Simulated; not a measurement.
**Ca3SbP: a line through a two-coordinate scan**

Aim: follow the energy of Ca3SbP (Pm-3m, No. 221; 5 atoms in the cell) along one coordinate, amplitude of mode 1 (34i cm⁻¹), with the other held at amplitude of mode 7 (50 cm⁻¹) = −0.338 Å.

Method: DFT LDA, scalar-relativistic, plane waves, PAW.

## 1. Starting point

It takes space group Pm-3m (No. 221, cubic). The conventional cell has a = 5.252 Å, b = 5.252 Å, c = 5.252 Å, α = 90.00°, β = 90.00°, γ = 90.00°. Ca (site symmetry 4/mmm) is surrounded by 2 P at 2.63 Å. Sb (site symmetry m-3m) is surrounded by 12 Ca at 3.71 Å. P (site symmetry m-3m) has 6 Ca at 2.63 Å as nearest neighbours.

Coordinates:

```cif
data_structure
_symmetry_space_group_name_H-M 'P 1'
_symmetry_Int_Tables_number 1
_cell_length_a 5.2516
_cell_length_b 5.2516
_cell_length_c 5.2516
_cell_angle_alpha 90.000
_cell_angle_beta 90.000
_cell_angle_gamma 90.000
_cell_volume 144.84
loop_
_atom_site_label
_atom_site_type_symbol
_atom_site_fract_x
_atom_site_fract_y
_atom_site_fract_z
_atom_site_occupancy
Ca1 Ca 0.00000 0.50000 0.50000 1
Ca2 Ca 0.50000 0.00000 0.50000 1
Ca3 Ca 0.50000 0.50000 0.00000 1
Sb1 Sb 0.00000 0.00000 0.00000 1
P1 P 0.50000 0.50000 0.50000 1
```

It goes back to a database entry, which need not be the stable form.

This cell was relaxed beforehand with the same method: volume 28.97 Å³/atom, gap on the mesh 0.50 eV.

## 2. The scan

The energy is mapped over two normal modes frozen in (zone-centre modes of the cell shown).

First coordinate, amplitude of mode 1 (34i cm⁻¹), largest displacement: 9 values from −0.24 Å. Second coordinate, amplitude of mode 7 (50 cm⁻¹), largest displacement: 9 values from −0.450 Å.

Nothing else is relaxed (the cell and all other modes fixed). Energies count from the relaxed high-symmetry cell. Points are written as (first, second).

The modes come from a phonon run on the reference cell, made beforehand.

The patterns, per unit of each coordinate (Å):

```tsv
atom	x1	y1	z1	x2	y2	z2
Ca1	0.251	0.000	0.000	0.000	0.000	0.000
Ca2	1.000	0.000	0.000	1.000	0.000	0.000
Ca3	1.000	0.000	0.000	-1.000	0.000	0.000
Sb4	-0.768	0.000	0.000	0.000	0.000	0.000
P5	0.107	0.000	0.000	0.000	0.000	0.000
```

## 3. Grid point (−0.24 Å, −0.338 Å)

input.yaml

```yaml
crystal:
  lattice:
    - [5.2516179336, 0.0, 0.0]
    - [0.0, 5.2516179336, 0.0]
    - [0.0, 0.0, 5.2516179336]
  atoms:
    - { symbol: Ca, position: [-0.0114827719, 0.5, 0.5] }
    - { symbol: Ca, position: [0.3900338891, 0.0, 0.5] }
    - { symbol: Ca, position: [0.518565707, 0.5, 0.0] }
    - { symbol: Sb, position: [0.0351054686, 0.0, 0.0] }
    - { symbol: P, position: [0.4951220023, 0.5, 0.5] }
basis:
  ecutwfc: 420
kpoints:
  mp_grid: { grid: [6, 6, 6] }
hamiltonian:
  xc: lda
scf:
  occupations: { method: gaussian, width: 0.05 }
output:
  forces: true
  stress: true
  eigenvalues: true
```

On the command line:

```sh
$ dft run input.yaml --threads 1 --pin off --max-ram 2048MiB --backend cpu --events-out ev --progress --plain --runs-dir out
```

The session goes on with these runs: the other points of the line.

**Question.** What will these runs give? Wanted: for each run, amplitude of mode 1; energy; slope; pressure; largest force on an atom.

The runs gave:

```
amplitude of mode 1 (34i cm⁻¹), largest displacement (Å)  step  energy (meV)  slope (meV per Å)  pressure (GPa)  band gap on the k-mesh (eV)  largest force on an atom (eV/Å)
                                                   −0.24     3           106               −512            0.59                         0.80                             0.52
                                                   −0.18     4            81               −330            0.38                         0.74                             0.40
                                                   −0.12     5            66               −191            0.22                         0.69                             0.31
                                                   −0.06     6            58                −86            0.13                         0.62                             0.24
                                                    0.00     7            55                  0            0.10                         0.59                             0.20
                                                    0.06     –            58                 86            0.13                         0.62                             0.24
                                                    0.12     –            66                191            0.22                         0.69                             0.31
                                                    0.18     –            81                330            0.38                         0.74                             0.40
                                                    0.24     –           106                512            0.59                         0.80                             0.52
```

Energies count from the relaxed high-symmetry cell. Rows without a step come from runs not printed here or follow by symmetry. Slopes come from the forces and the stress, not from differences of energies.

What this shows: Along the line the energy is lowest at 0.00 Å, 55 meV from the zero. A fit to energies and slopes at the lowest point and its two neighbours puts the minimum at 0.000 Å, with a curvature of about 1400 meV per Å². The highest point, at −0.24 Å, lies 51 meV above the lowest. This is one cut through a surface in two coordinates; the map's lowest point lies off it. The reference is no minimum along the unstable mode, and wells on the map were not tested along the other modes. These runs have no spin-orbit coupling; with Sb it would split and shift bands.

Run times: 7 timed runs behind this (inputs of 5 atoms) took 18 s to 11 min of wall time each (median 29 s), on one thread of Arm Neoverse V1. Of these: LDA single point (5 runs), 18 to 29 s each; LDA cell relaxation, 44 s. Each time covers all that its run computed. The hosts were shared, and the program was a development build.
